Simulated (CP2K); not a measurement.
# PM3 run of CH5FOSn (SMILES C[O][SnH2][F])

What is the vertical ionisation energy of CH5FOSn at PM3? 

The calculation is run with CP2K 2026.2.

7 further runs of the same task are left out: 3 that didn't finish, 4 set aside as unsound or not needed.

### 1 Starting point

CH5FOSn has 9 atoms, charge 0, and is taken as a singlet. As SMILES, `C[O][SnH2][F]`. The shape is that of a PBE0-D4/def2-TZVP optimisation. This is one conformer, not always the lowest.

Bond lengths: C1–O2 1.409 Å, O2–Sn3 1.945 Å, Sn3–F4 1.923 Å, C1–H5 1.093 Å, C1–H6 1.099 Å, C1–H7 1.096 Å, Sn3–H8 1.701 Å, Sn3–H9 1.692 Å. Some angles: C1–O2–Sn3 120.6°, O2–Sn3–F4 105.1°, O2–C1–H5 108.0°, O2–C1–H6 112.6°, O2–C1–H7 111.9°, O2–Sn3–H8 110.5°, O2–Sn3–H9 106.7°, F4–Sn3–H8 104.5°, F4–Sn3–H9 107.3°, H5–C1–H6 107.7°.

### 2 The energy at PM3

The input, mol.inp:

```
&GLOBAL
  PROJECT_NAME mol
  RUN_TYPE ENERGY
  PRINT_LEVEL MEDIUM
&END

&FORCE_EVAL
  METHOD QUICKSTEP
  &DFT
    CHARGE 0
    MULTIPLICITY 1
    &QS
      METHOD PM3
      EPS_DEFAULT 1.0E-10
      &SE
        &COULOMB
          CUTOFF [angstrom] 50
          RC_RANGE [angstrom] 0
        &END
        &EXCHANGE
          CUTOFF [angstrom] 50
          RC_RANGE [angstrom] 0
        &END
      &END
    &END
    &POISSON
      PERIODIC NONE
      POISSON_SOLVER ANALYTIC
    &END
    &SCF
      SCF_GUESS ATOMIC
      EPS_SCF 1.0E-06
      MAX_SCF 80
      ADDED_MOS 4
      &DIAGONALIZATION
        ALGORITHM STANDARD
      &END
      &MIXING
        METHOD DIRECT_P_MIXING
        ALPHA 0.4
      &END
    &END
    &PRINT
      &MOMENTS
        PERIODIC F
        REFERENCE COM
        MAX_MOMENT 1
      &END
      &MO ON
        ENERGIES T
        OCCUPATION_NUMBERS T
        NDIGITS 6
        &EACH
          QS_SCF 0
        &END
        ADD_LAST NUMERIC
      &END
      &HIRSHFELD OFF
      &END
    &END
  &END
  &SUBSYS
    &CELL
      ABC [angstrom] 15.2 16.8 14.5
      PERIODIC NONE
    &END
    &COORD
      C      8.419850    10.127200     6.929800
      O      8.769350     8.836100     6.485900
      Sn     7.501850     7.365900     6.615900
      F      7.203950     7.124900     8.500200
      H      9.214650    10.814800     6.628600
      H      7.480750    10.486000     6.486300
      H      8.323450    10.172500     8.020600
      H      5.985350     7.830000     5.999800
      H      8.301250     5.985200     6.053300
    &END
  &END
&END
```

The run is started by

```sh
$ OMP_NUM_THREADS=1 cp2k.psmp -i mol.inp > mol.out 2>&1
```

The program printed:

```text
CP2K| version string:                                       CP2K version 2026.2
[...]
 GLOBAL| Method name                                                        CP2K
[...]
 GLOBAL| Run type                                                         ENERGY
[...]
                             - Atoms:                                          9
[...]
                             - Spherical basis functions:                     21
[...]
 Number of electrons:                                                         26
[...]
     1 P_Mix/Diag. 0.40E+00    0.0     0.82612688       -32.3525954826 -3.24E+01
[...]
    18 DIIS/Diag.  0.29E-06    0.0     0.00000086       -37.1475238263 -1.14E-11
  *** SCF run converged in    18 steps ***
  Core-core repulsion energy [eV]:                           1504.90563317481087
  Core Hamiltonian energy [eV]:                             -1671.06659846780030
  Two-electron integral energy [eV]:                        -1689.34912973044811
  Electronic energy [eV]:                                   -2515.74116333302436
  Total energy [eV]:                                        -1010.83553015821337
  Atomic reference energy [eV]:                              1007.58370800867158
  Heat of formation [kcal/mol]:                               -74.98880616168648
[...]
 SE_DIPOLE| Moment [Debye]          1.05066665      -0.03785861       1.79233539
 SE_DIPOLE| Derivative [a.u.]       0.00000000       0.00000000       0.00000000
 ENERGY| Total FORCE_EVAL ( QS ) energy [hartree]            -37.147523826307101
[...]
```

It took 0.24 s on 1 thread of Arm Neoverse V2, shared host.

### 3 The doublet cation, same level

The input, job.inp:

```
&GLOBAL
    PROJECT job
    RUN_TYPE ENERGY
    PRINT_LEVEL MEDIUM
&END GLOBAL

&FORCE_EVAL
    METHOD Quickstep
    &DFT
        CHARGE 1
        MULTIPLICITY 2
        UKS T
        ! Quickstep
        &QS
            METHOD PM3
            EPS_DEFAULT 1.0E-10
            &SE
                &COULOMB
                    CUTOFF [angstrom] 50
                    RC_RANGE [angstrom] 0
                &END COULOMB
                &EXCHANGE
                    CUTOFF [angstrom] 50
                    RC_RANGE [angstrom] 0
                &END EXCHANGE
            &END SE
        &END QS
        &POISSON
            PERIODIC NONE
            POISSON_SOLVER ANALYTIC
        &END POISSON
        &SCF
            SCF_GUESS ATOMIC
            EPS_SCF 1.0E-06
            MAX_SCF 80
            ADDED_MOS 4
            &DIAGONALIZATION
                ALGORITHM STANDARD
            &END DIAGONALIZATION
            &MIXING
                METHOD DIRECT_P_MIXING
                ALPHA 0.4
            &END MIXING
        &END SCF
        &PRINT
            &MOMENTS
                PERIODIC F
                REFERENCE COM
                MAX_MOMENT 1
            &END MOMENTS
            &MO ON
                ENERGIES T
                OCCUPATION_NUMBERS T
                NDIGITS 6
                &EACH
                    QS_SCF 0
                &END EACH
                ADD_LAST NUMERIC
            &END MO
            &HIRSHFELD OFF
            &END HIRSHFELD
        &END PRINT
    &END DFT
    &SUBSYS
        &CELL
            ABC [angstrom] 15.2 16.8 14.5
            PERIODIC NONE
        &END CELL
        &COORD
            C      8.419850    10.127200     6.929800
            O      8.769350     8.836100     6.485900
            Sn     7.501850     7.365900     6.615900
            F      7.203950     7.124900     8.500200
            H      9.214650    10.814800     6.628600
            H      7.480750    10.486000     6.486300
            H      8.323450    10.172500     8.020600
            H      5.985350     7.830000     5.999800
            H      8.301250     5.985200     6.053300
        &END COORD
    &END SUBSYS
&END FORCE_EVAL
```

The run is started by

```sh
$ OMP_NUM_THREADS=1 cp2k.psmp job.inp > job.out
```

The program printed:

```text
CP2K| version string:                                       CP2K version 2026.2
[...]
 GLOBAL| Method name                                                        CP2K
[...]
 GLOBAL| Run type                                                         ENERGY
[...]
                             - Atoms:                                          9
[...]
                             - Spherical basis functions:                     21
[...]
 Number of electrons:                                                         13
[...]
     1 P_Mix/Diag. 0.40E+00    0.0     0.41154345       -31.8558673048 -3.19E+01
[...]
    51 DIIS/Diag.  0.44E-06    0.0     0.00000049       -36.7504540181 -3.72E-12
  *** SCF run converged in    51 steps ***
  Core-core repulsion energy [eV]:                           1504.90563317481087
  Core Hamiltonian energy [eV]:                             -1634.15881614717023
  Two-electron integral energy [eV]:                        -1741.55505643315064
  Electronic energy [eV]:                                   -2504.93634436374577
  Total energy [eV]:                                        -1000.03071118893479
  Atomic reference energy [eV]:                              1007.58370800867158
  Heat of formation [kcal/mol]:                               174.17625823567499
[...]
 SE_DIPOLE| Moment [Debye]         -1.64417606      -5.73386379       2.38035880
 SE_DIPOLE| Derivative [a.u.]       0.00000000       0.00000000       0.00000000
 ENERGY| Total FORCE_EVAL ( QS ) energy [hartree]            -36.750454018088753
[...]
```

Run time: 0.3 s. Hardware: 1 thread of Arm Neoverse V2, shared host.

### 4 Outcome

At PM3:

| quantity | value |
| --- | --- |
| singlet CH5FOSn: total energy | -37.14752 Eh |
| singlet CH5FOSn: dipole moment | 2.08 D |
| singlet CH5FOSn: HOMO energy | -11.20 eV |
| singlet CH5FOSn: LUMO energy | -1.16 eV |
| singlet CH5FOSn: HOMO–LUMO gap | 10.04 eV |
| singlet CH5FOSn: heat of formation | -75.0 kcal/mol |
| doublet cation: total energy | -36.75045 Eh |
| doublet cation: HOMO energy (highest over α and β) | -17.23 eV |
| doublet cation: LUMO energy (lowest over α and β) | -10.26 eV |
| doublet cation: heat of formation | 174.2 kcal/mol |
| vertical ionisation energy (to the doublet cation) | 10.805 eV |

The vertical ionisation energy comes to 10.80 eV (1043 kJ/mol).
